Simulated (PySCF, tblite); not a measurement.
# CHF3O3S: protonation, NMR shifts, electronic excitations

Aim: compute the protonation, NMR shifts, electronic excitations of CHF3O3S (`O=S(=O)(O)C(F)(F)F`).

Computed with tblite 0.8.0 and PySCF 2.14.0 and routines of our own; the level stands in each step. Atoms count from 0.

## 1. The system as given

9 atoms, charge 0, multiplicity 1; geometry from: start built from the parent or by distance geometry.

## 2. Geometry optimisation with GFN2-xTB

Job settings and geometry (Å):

```
{"job": {"kind": "relax", "xc": "GFN2-xTB", "basis": "xTB"}, "charge": 0, "multiplicity": 1}
O     -1.015800     1.149700     1.297600
S     -0.618400     0.366000     0.107700
O     -1.001200     1.077900    -1.116000
O     -1.387300    -1.118900     0.266600
C      1.130700     0.056600     0.031000
F      1.754700     1.264900    -0.116100
F      1.610200    -0.655600     1.107800
F      1.348600    -0.776700    -1.050300
H     -1.794300    -1.351900    -0.578700
```

Command:

```sh
$ OMP_NUM_THREADS=1 python redox_run.py task.json out
```

The driver reads the jobs from task.json and runs them one after another.

The program printed:

```text
step      E/eV     max force
  0    -877.43826    6.395
  1    -878.01207    2.889
  2    -878.13415    1.356
  3    -878.19488    1.370
  4    -878.23531    0.662
  5    -878.24390    0.203
  6    -878.24684    0.172
  7    -878.25155    0.283
  8    -878.25502    0.271
  9    -878.25893    0.184
 10    -878.26201    0.157
 11    -878.26452    0.156
 12    -878.26627    0.145
 13    -878.26759    0.117
 14    -878.26880    0.109
 15    -878.27007    0.116
 16    -878.27120    0.114
 17    -878.27205    0.091
 18    -878.27266    0.077
 19    -878.27319    0.061
 20    -878.27371    0.067
 21    -878.27417    0.065
 22    -878.27454    0.064
 23    -878.27486    0.049
 24    -878.27516    0.050
 25    -878.27545    0.054
 26    -878.27568    0.038
 27    -878.27581    0.030
 28    -878.27588    0.030
 29    -878.27595    0.029
 30    -878.27605    0.034
 31    -878.27620    0.044
 32    -878.27641    0.056
 33    -878.27666    0.053
 34    -878.27694    0.046
 35    -878.27719    0.044
 36    -878.27736    0.031
 37    -878.27743    0.020
 38    -878.27746    0.016
 39    -878.27748    0.017
 40    -878.27751    0.022
 41    -878.27753    0.014
 42    -878.27754    0.007
```

The steps of the relaxation: (not every step is listed)

```
step  energy from step 0 (eV)  largest force (eV/Å)
   0                   0.0000                6.3953
   1                  -0.5738                2.8892
   2                  -0.6959                1.3561
   3                  -0.7566                1.3704
   4                  -0.7971                0.6615
   5                  -0.8056                0.2034
   6                  -0.8086                0.1715
   7                  -0.8133                0.2832
   8                  -0.8168                0.2707
  10                  -0.8238                0.1571
  12                  -0.8280                0.1449
  14                  -0.8305                0.1085
  16                  -0.8329                0.1143
  18                  -0.8344                0.0766
  20                  -0.8355                0.0673
  22                  -0.8363                0.0637
  24                  -0.8369                0.0496
  26                  -0.8374                0.0376
  28                  -0.8376                0.0299
  30                  -0.8378                0.0337
  32                  -0.8382                0.0558
  34                  -0.8387                0.0464
  36                  -0.8391                0.0308
  37                  -0.8392                0.0199
  38                  -0.8392                0.0161
  39                  -0.8392                0.0173
  40                  -0.8392                0.0218
  41                  -0.8393                0.0137
  42                  -0.8393                0.0067
```

Distances of close pairs at the start and the end, largest changes first:

```csv
bond,before (Å),after (Å),change (Å)
S1–O3,1.680,1.583,-0.097
S1–C4,1.778,1.868,+0.090
O0–S1,1.479,1.411,-0.068
C4–F6,1.377,1.322,-0.055
C4–F7,1.382,1.330,-0.052
S1–O2,1.467,1.419,-0.047
C4–F5,1.368,1.322,-0.046
O3–H8,0.967,0.961,-0.006
```

The end geometry stands in the next job.

## 3. Harmonic vibrations with GFN2-xTB

Job settings and geometry (Å):

```
{"job": {"kind": "ir", "xc": "GFN2-xTB", "basis": "xTB"}, "charge": 0, "multiplicity": 1}
O     -0.950486     1.127648     1.348574
S     -0.722205     0.451247     0.131342
O     -1.110602     1.008982    -1.114807
O     -1.269251    -1.031138     0.227257
C      1.095928     0.038333     0.023495
F      1.827737     1.128275    -0.129732
F      1.486404    -0.605107     1.110215
F      1.269024    -0.753776    -1.030687
H     -1.599425    -1.352478    -0.616016
```

The program printed:

```text
mode    cm-1     km/mol
  1      41.4      1.83
  2     121.4      9.50
  3     122.5      7.45
  4     259.0     66.73
  5     272.9      2.43
  6     297.2      3.53
  7     312.7     37.86
  8     393.7     30.90
  9     441.0    100.67
 10     476.0      2.00
 11     478.2      5.52
 12     523.1    420.11
 13     677.8      8.88
 14     768.1    275.53
 15     871.9    212.00
 16    1077.8    260.64
 17    1126.8    197.07
 18    1147.3    209.67
 19    1185.3    282.45
 20    1348.6    569.15
 21    3557.8     88.12
ZPE 92.714  H(298)-E 117.444  G(298)-E 5.457 kJ/mol  S 375.61 J/(mol K)
```

Which atoms move in the most intense modes:

```
cm⁻¹  km/mol                               atoms
 523   420.1           S1 46 %, O2 15 %, O0 15 %
 768   275.5                    O3 53 %, S1 31 %
 872   212.0                    H8 76 %, O3 19 %
1078   260.6                    C4 51 %, F7 14 %
1127   197.1                    C4 67 %, F7 15 %
1147   209.7                    C4 70 %, F6 18 %
1185   282.4  O2 31 %, O0 22 %, S1 20 %, C4 20 %
1349   569.1           S1 45 %, O0 32 %, O2 22 %
```

## 4. Relaxing the molecule at PBE0-D3(BJ)/def2-SVP

Settings changed since step 3:

```diff
@@ -1,2 +1,2 @@
-{"job": {"kind": "ir", "xc": "GFN2-xTB", "basis": "xTB"}, "charge": 0, "multiplicity": 1}
+{"job": {"xc": "PBE0", "basis": "def2-SVP", "d3": "d3bj", "grid": 1, "kind": "geom"}, "charge": 0, "multiplicity": 1}
 O     -0.950486     1.127648     1.348574
```

The program printed:

```text
step   0  E = -960.77014343  max force = 0.036301
step   1  E = -960.77117865  max force = 0.011600
step   2  E = -960.77306104  max force = 0.005663
step   3  E = -960.77347324  max force = 0.004075
step   4  E = -960.77353278  max force = 0.001711
step   5  E = -960.77355651  max force = 0.000626
step   6  E = -960.77358662  max force = 0.002298
step   7  E = -960.77361608  max force = 0.003221
step   8  E = -960.77363763  max force = 0.002580
step   9  E = -960.77365576  max force = 0.000723
step  10  E = -960.77368067  max force = 0.003682
step  11  E = -960.77370406  max force = 0.004392
step  12  E = -960.77372925  max force = 0.002205
step  13  E = -960.77373360  max force = 0.000243
optimisation converged
```

Run time: 2.4 min. Hardware: 1 thread of Arm Neoverse N1, shared host; peak memory 0.52 GiB.

Relaxation path:

```csv
step,energy from step 0 (eV),largest force component (eV/Å)
0,0.0000,1.8667
1,-0.0282,0.5965
2,-0.0794,0.2912
3,-0.0906,0.2095
4,-0.0922,0.0880
5,-0.0929,0.0322
6,-0.0937,0.1182
7,-0.0945,0.1656
8,-0.0951,0.1327
9,-0.0956,0.0372
10,-0.0963,0.1893
11,-0.0969,0.2258
12,-0.0976,0.1134
13,-0.0977,0.0125
```

Distances of close pairs at the start and the end, largest changes first:

| bond | before (Å) | after (Å) | change (Å) |
| --- | --- | --- | --- |
| S1–O3 | 1.583 | 1.609 | +0.026 |
| S1–O2 | 1.419 | 1.444 | +0.025 |
| O0–S1 | 1.411 | 1.436 | +0.024 |
| S1–C4 | 1.868 | 1.854 | -0.013 |
| O3–H8 | 0.961 | 0.971 | +0.010 |
| C4–F7 | 1.330 | 1.323 | -0.007 |
| C4–F6 | 1.322 | 1.315 | -0.006 |
| C4–F5 | 1.322 | 1.317 | -0.005 |

The next job starts from the end point, and lists it.

```csv
at the end point,value
point group (found at 0.08 Å tolerance),C1
"rotational constants (GHz, main isotopes)","2.627, 1.575, 1.562"
dipole moment (D),2.70
```

## 5. Harmonic vibrations (CHF₃O₃S): PBE0-D3(BJ)/def2-SVP

Job settings and geometry (Å):

```
{"job": {"xc": "PBE0", "basis": "def2-SVP", "d3": "d3bj", "grid": 2, "kind": "hessian"}, "charge": 0, "multiplicity": 1}
O     -0.956590     1.190139     1.292836
S     -0.724236     0.442083     0.089845
O     -1.117704     0.877261    -1.230041
O     -1.277751    -1.050231     0.328752
C      1.089082     0.061151     0.018883
F      1.743058     1.170027    -0.257359
F      1.492488    -0.418828     1.175319
F      1.304360    -0.831739    -0.933759
H     -1.525907    -1.424431    -0.532384
```

The program printed:

```text
coarse grid: 9848 points
cycle   1  E = -960.2109634573  dE =  2.265e+00  |g| = 1.533e+00  |ddm| = 3.703e+00
cycle   2  E = -958.9884271068  dE =  1.223e+00  |g| = 3.016e+00  |ddm| = 3.561e+00
cycle   3  E = -960.6372687169  dE = -1.649e+00  |g| = 2.619e-01  |ddm| = 2.573e+00
cycle   4  E = -960.6442632658  dE = -6.995e-03  |g| = 1.808e-01  |ddm| = 3.429e-01
cycle   5  E = -960.6501617259  dE = -5.898e-03  |g| = 2.667e-02  |ddm| = 1.480e-01
cycle   6  E = -960.6502910070  dE = -1.293e-04  |g| = 9.754e-03  |ddm| = 2.961e-02
cycle   7  E = -960.6503061342  dE = -1.513e-05  |g| = 3.798e-03  |ddm| = 1.002e-02
cycle   8  E = -960.6503088121  dE = -2.678e-06  |g| = 8.146e-04  |ddm| = 3.425e-03
final grid: 96768 points
cycle   9  E = -960.7736181529  dE = -2.624e-05  |g| = 8.078e-03  |ddm| = 2.451e-02
cycle  10  E = -960.7736053378  dE =  1.282e-05  |g| = 1.160e-02  |ddm| = 1.626e-02
cycle  11  E = -960.7736305411  dE = -2.520e-05  |g| = 1.601e-03  |ddm| = 9.837e-03
cycle  12  E = -960.7736310349  dE = -4.938e-07  |g| = 3.627e-04  |ddm| = 1.677e-03
cycle  13  E = -960.7736310560  dE = -2.111e-08  |g| = 1.446e-04  |ddm| = 3.828e-04
cycle  14  E = -960.7736310599  dE = -3.862e-09  |g| = 4.020e-05  |ddm| = 1.404e-04
cycle  15  E = -960.7736310601  dE = -2.474e-10  |g| = 1.819e-05  |ddm| = 4.377e-05
cycle  16  E = -960.7736310602  dE = -6.366e-11  |g| = 3.411e-06  |ddm| = 1.644e-05
converged SCF energy = -960.7736310602

mode    cm-1
  1      45.0
  2     176.3
  3     182.6
  4     290.4
  5     302.6
  6     332.0
  7     354.0
  8     444.1
  9     484.0
 10     571.4
 11     573.9
 12     609.6
 13     787.9
 14     863.0
 15    1111.7
 16    1178.5
 17    1267.3
 18    1298.3
 19    1314.0
 20    1467.7
 21    3807.1
ZPE 104.442  H(298)-E 127.113  G(298)-E 19.294 kJ/mol  S 361.63 J/(mol K)
```

Run time: 6.3 min. Hardware: 1 thread of Arm Neoverse N1, shared host; peak memory 1.8 GiB.

Zero-point energy 104.44 kJ/mol (xTB gave 92.71).

## 6. Single point (CHF3O3S): wB97X-D3(BJ)/def2-TZVP

Geometry: PBE0-D3(BJ)/def2-SVP.

Settings changed since step 5:

```diff
@@ -1,2 +1,2 @@
-{"job": {"xc": "PBE0", "basis": "def2-SVP", "d3": "d3bj", "grid": 2, "kind": "hessian"}, "charge": 0, "multiplicity": 1}
+{"job": {"kind": "sp", "xc": "wB97X", "basis": "def2-TZVP", "d3": "d3bj", "grid": 2}, "charge": 0, "multiplicity": 1}
 O     -0.956590     1.190139     1.292836
```

The program printed:

```text
coarse grid: 9848 points
cycle   1  E = -961.9318498693  dE =  2.387e+00  |g| = 1.594e+00  |ddm| = 2.881e+00
cycle   2  E = -961.6098146249  dE =  3.220e-01  |g| = 2.233e+00  |ddm| = 1.948e+00
cycle   3  E = -962.3911747221  dE = -7.814e-01  |g| = 1.285e-01  |ddm| = 1.087e+00
cycle   4  E = -962.3928560904  dE = -1.681e-03  |g| = 8.661e-02  |ddm| = 1.027e-01
cycle   5  E = -962.3940767845  dE = -1.221e-03  |g| = 1.398e-02  |ddm| = 4.665e-02
cycle   6  E = -962.3941169219  dE = -4.014e-05  |g| = 3.209e-03  |ddm| = 1.122e-02
cycle   7  E = -962.3941192810  dE = -2.359e-06  |g| = 1.407e-03  |ddm| = 3.321e-03
final grid: 96768 points
cycle   8  E = -962.4127037122  dE = -7.369e-05  |g| = 9.753e-03  |ddm| = 2.217e-02
cycle   9  E = -962.4127040793  dE = -3.671e-07  |g| = 9.404e-03  |ddm| = 7.504e-03
cycle  10  E = -962.4127155772  dE = -1.150e-05  |g| = 6.555e-04  |ddm| = 3.727e-03
cycle  11  E = -962.4127156354  dE = -5.815e-08  |g| = 3.262e-04  |ddm| = 5.551e-04
cycle  12  E = -962.4127156527  dE = -1.734e-08  |g| = 1.028e-04  |ddm| = 1.939e-04
cycle  13  E = -962.4127156547  dE = -1.998e-09  |g| = 2.141e-05  |ddm| = 6.305e-05
converged SCF energy = -962.4127156547
```

It took 36 s on 1 thread of Arm Neoverse N1, shared host; peak memory 1.1 GiB.

## 7. Relaxing the molecule with GFN2-xTB

This step treats CH2F3O3S+, `O=[S@](O)(=[OH+])C(F)(F)F`.

Job settings and geometry (Å):

```
{"job": {"kind": "relax", "xc": "GFN2-xTB", "basis": "xTB"}, "charge": 1, "multiplicity": 1}
O     -0.940300     1.184000     1.287600
S     -0.735000     0.450700     0.066800
O     -1.100300     0.869600    -1.226900
O     -1.280200    -1.035600     0.308200
C      1.085900     0.057300     0.030200
F      1.732100     1.168300    -0.266100
F      1.492900    -0.413000     1.164300
F      1.315800    -0.822700    -0.928700
H     -1.516900    -1.431300    -0.533600
H     -1.213500     1.753700     2.071600
```

The program printed:

```text
step      E/eV     max force
  0    -878.17758    4.001
  1    -878.32494    2.621
  2    -878.39617    0.910
  3    -878.42583    0.771
  4    -878.46068    0.722
  5    -878.51865    0.674
  6    -878.55300    0.709
  7    -878.63346    0.820
  8    -878.67697    0.629
  9    -878.70342    0.436
 10    -878.71415    0.345
 11    -878.72594    0.545
 12    -878.73906    0.685
 13    -878.75218    0.418
 14    -878.76183    0.239
 15    -878.76456    0.179
 16    -878.76928    0.161
 17    -878.77061    0.111
 18    -878.77150    0.110
 19    -878.77257    0.112
 20    -878.77424    0.212
 21    -878.77625    0.242
 22    -878.77804    0.196
 23    -878.77929    0.101
 24    -878.78015    0.083
 25    -878.78082    0.101
 26    -878.78145    0.103
 27    -878.78211    0.083
 28    -878.78266    0.077
 29    -878.78310    0.064
 30    -878.78342    0.052
 31    -878.78368    0.044
 32    -878.78386    0.038
 33    -878.78402    0.041
 34    -878.78423    0.049
 35    -878.78458    0.060
 36    -878.78507    0.078
 37    -878.78552    0.058
 38    -878.78576    0.040
 39    -878.78588    0.032
 40    -878.78602    0.043
 41    -878.78620    0.066
 42    -878.78643    0.062
 43    -878.78684    0.059
 44    -878.78733    0.085
 45    -878.78774    0.096
 46    -878.78810    0.061
 47    -878.78828    0.056
 48    -878.78841    0.041
 49    -878.78855    0.060
 50    -878.78869    0.065
 51    -878.78879    0.033
 52    -878.78883    0.016
 53    -878.78884    0.012
 54    -878.78887    0.018
 55    -878.78890    0.019
 56    -878.78895    0.022
 57    -878.78901    0.028
 58    -878.78913    0.039
 59    -878.78930    0.038
 60    -878.78940    0.112
 61    -878.78938    0.063
 62    -878.78963    0.057
 63    -878.78970    0.044
 64    -878.78983    0.029
 65    -878.78989    0.019
 66    -878.78994    0.016
 67    -878.78997    0.016
 68    -878.79000    0.015
 69    -878.79004    0.015
 70    -878.79008    0.020
 71    -878.79014    0.026
 72    -878.79024    0.040
 73    -878.79033    0.051
 74    -878.79044    0.033
 75    -878.79052    0.029
 76    -878.79057    0.017
 77    -878.79061    0.018
 78    -878.79064    0.023
 79    -878.79068    0.021
 80    -878.79076    0.020
 81    -878.79082    0.027
 82    -878.79093    0.027
 83    -878.79099    0.018
 84    -878.79102    0.010
```

The steps of the relaxation: (not every step is listed)

| step | energy from step 0 (eV) | largest force (eV/Å) |
| --- | --- | --- |
| 0 | 0.0000 | 4.0006 |
| 1 | -0.1474 | 2.6208 |
| 2 | -0.2186 | 0.9104 |
| 3 | -0.2482 | 0.7710 |
| 4 | -0.2831 | 0.7218 |
| 5 | -0.3411 | 0.6740 |
| 6 | -0.3754 | 0.7087 |
| 7 | -0.4559 | 0.8195 |
| 8 | -0.4994 | 0.6293 |
| 15 | -0.5870 | 0.1788 |
| 22 | -0.6005 | 0.1962 |
| 29 | -0.6055 | 0.0635 |
| 36 | -0.6075 | 0.0780 |
| 43 | -0.6093 | 0.0589 |
| 50 | -0.6111 | 0.0646 |
| 57 | -0.6114 | 0.0282 |
| 64 | -0.6123 | 0.0290 |
| 71 | -0.6126 | 0.0265 |
| 78 | -0.6131 | 0.0230 |
| 79 | -0.6131 | 0.0211 |
| 80 | -0.6132 | 0.0205 |
| 81 | -0.6132 | 0.0271 |
| 82 | -0.6133 | 0.0275 |
| 83 | -0.6134 | 0.0179 |
| 84 | -0.6134 | 0.0098 |

Close pairs (by a distance rule), those that changed most:

```csv
bond,before (Å),after (Å),change (Å)
O0–S1,1.439,1.536,+0.097
S1–O3,1.601,1.536,-0.066
S1–C4,1.863,1.904,+0.041
O0–H9,1.007,0.970,-0.037
C4–F7,1.322,1.305,-0.017
C4–F5,1.319,1.305,-0.014
O3–H8,0.960,0.970,+0.010
C4–F6,1.293,1.302,+0.008
```

The end geometry stands in the next job.

## 8. Vibrational analysis with GFN2-xTB

Job settings and geometry (Å):

```
{"job": {"kind": "ir", "xc": "GFN2-xTB", "basis": "xTB"}, "charge": 1, "multiplicity": 1}
O     -0.821951     1.053425     1.395009
S     -0.658259     0.347167     0.040639
O     -1.245328     1.018584    -1.042077
O     -1.158563    -1.089258     0.252106
C      1.224840     0.066779     0.002291
F      1.787456     1.243659    -0.043863
F      1.529945    -0.570897     1.095445
F      1.487941    -0.641723    -1.061675
H     -1.921109    -1.476766    -0.205918
H     -1.384542     1.830136     1.541352
```

The program printed:

```text
mode    cm-1     km/mol
  1      34.0      0.89
  2     101.3     33.13
  3     112.0      0.81
  4     116.6      7.23
  5     243.4     42.25
  6     264.5      0.20
  7     297.0     13.67
  8     335.6    239.56
  9     353.4      1.30
 10     395.1    166.38
 11     466.9    181.59
 12     476.0     76.68
 13     477.0      7.28
 14     667.0     70.37
 15     753.6    161.59
 16     807.9    330.06
 17     833.3    330.52
 18     894.7    349.29
 19    1026.9    190.00
 20    1210.1    352.81
 21    1214.2    254.44
 22    1317.5    466.30
 23    3382.3    278.18
 24    3397.2    234.84
ZPE 114.708  H(298)-E 142.165  G(298)-E 24.635 kJ/mol  S 394.20 J/(mol K)
```

Which atoms move in the most intense modes:

```
cm⁻¹  km/mol                               atoms
 336   239.6                    H8 43 %, H9 42 %
 808   330.1  H9 27 %, H8 27 %, O0 17 %, O3 16 %
 833   330.5  S1 24 %, O0 21 %, O3 20 %, H8 11 %
 895   349.3           S1 44 %, O3 24 %, O0 24 %
1210   352.8           C4 71 %, F5 15 %, F7 13 %
1214   254.4                    C4 70 %, F6 20 %
1318   466.3                    O2 60 %, S1 38 %
3382   278.2                    H8 53 %, H9 41 %
```

## 9. Geometry optimisation at PBE0-D3(BJ)/def2-SVP

This step treats CH2F3O3S+, `O=[S@](O)(=[OH+])C(F)(F)F`.

Settings changed since step 8:

```diff
@@ -1,2 +1,2 @@
-{"job": {"kind": "ir", "xc": "GFN2-xTB", "basis": "xTB"}, "charge": 1, "multiplicity": 1}
+{"job": {"xc": "PBE0", "basis": "def2-SVP", "d3": "d3bj", "grid": 1, "kind": "geom"}, "charge": 1, "multiplicity": 1}
 O     -0.821951     1.053425     1.395009
```

The program printed:

```text
step   0  E = -961.04972853  max force = 0.034326
step   1  E = -961.05442309  max force = 0.011115
step   2  E = -961.05510714  max force = 0.005282
step   3  E = -961.05542967  max force = 0.003034
step   4  E = -961.05550967  max force = 0.000848
step   5  E = -961.05553431  max force = 0.000675
step   6  E = -961.05556244  max force = 0.002840
step   7  E = -961.05558020  max force = 0.002330
step   8  E = -961.05559674  max force = 0.000380
step   9  E = -961.05560431  max force = 0.000505
step  10  E = -961.05563117  max force = 0.001791
step  11  E = -961.05567209  max force = 0.002266
step  12  E = -961.05574114  max force = 0.001893
step  13  E = -961.05584279  max force = 0.001255
step  14  E = -961.05596104  max force = 0.002106
step  15  E = -961.05603541  max force = 0.004388
step  16  E = -961.05617216  max force = 0.003613
step  17  E = -961.05617615  max force = 0.001182
step  18  E = -961.05625489  max force = 0.000982
step  19  E = -961.05628661  max force = 0.000699
step  20  E = -961.05629050  max force = 0.000770
step  21  E = -961.05630487  max force = 0.000362
optimisation converged
```

It took 4.3 min on 1 thread of Arm Neoverse N1, shared host; peak memory 0.54 GiB.

The steps of the relaxation:

```
step  energy from step 0 (eV)  largest force component (eV/Å)
   0                   0.0000                          1.7651
   1                  -0.1277                          0.5716
   2                  -0.1464                          0.2716
   3                  -0.1551                          0.1560
   4                  -0.1573                          0.0436
   5                  -0.1580                          0.0347
   6                  -0.1587                          0.1460
   7                  -0.1592                          0.1198
   8                  -0.1597                          0.0195
   9                  -0.1599                          0.0260
  10                  -0.1606                          0.0921
  11                  -0.1617                          0.1165
  12                  -0.1636                          0.0973
  13                  -0.1664                          0.0645
  14                  -0.1696                          0.1083
  15                  -0.1716                          0.2256
  16                  -0.1753                          0.1858
  17                  -0.1754                          0.0608
  18                  -0.1776                          0.0505
  19                  -0.1785                          0.0359
  20                  -0.1786                          0.0396
  21                  -0.1790                          0.0186
```

Distances of close pairs at the start and the end, largest changes first:

```csv
bond,before (Å),after (Å),change (Å)
O0–S1,1.536,1.567,+0.031
S1–O2,1.403,1.427,+0.025
S1–O3,1.536,1.552,+0.017
S1–C4,1.904,1.918,+0.013
O3–H8,0.970,0.982,+0.012
C4–F7,1.305,1.293,-0.012
O0–H9,0.970,0.981,+0.011
C4–F6,1.302,1.293,-0.009
```

The final coordinates are the input of the step that follows.

```
                         at the end point                value
  point group (found at 0.08 Å tolerance)                   C1
rotational constants (GHz, main isotopes)  2.580, 1.512, 1.502
```

(Part 1 of 4 ends here.)
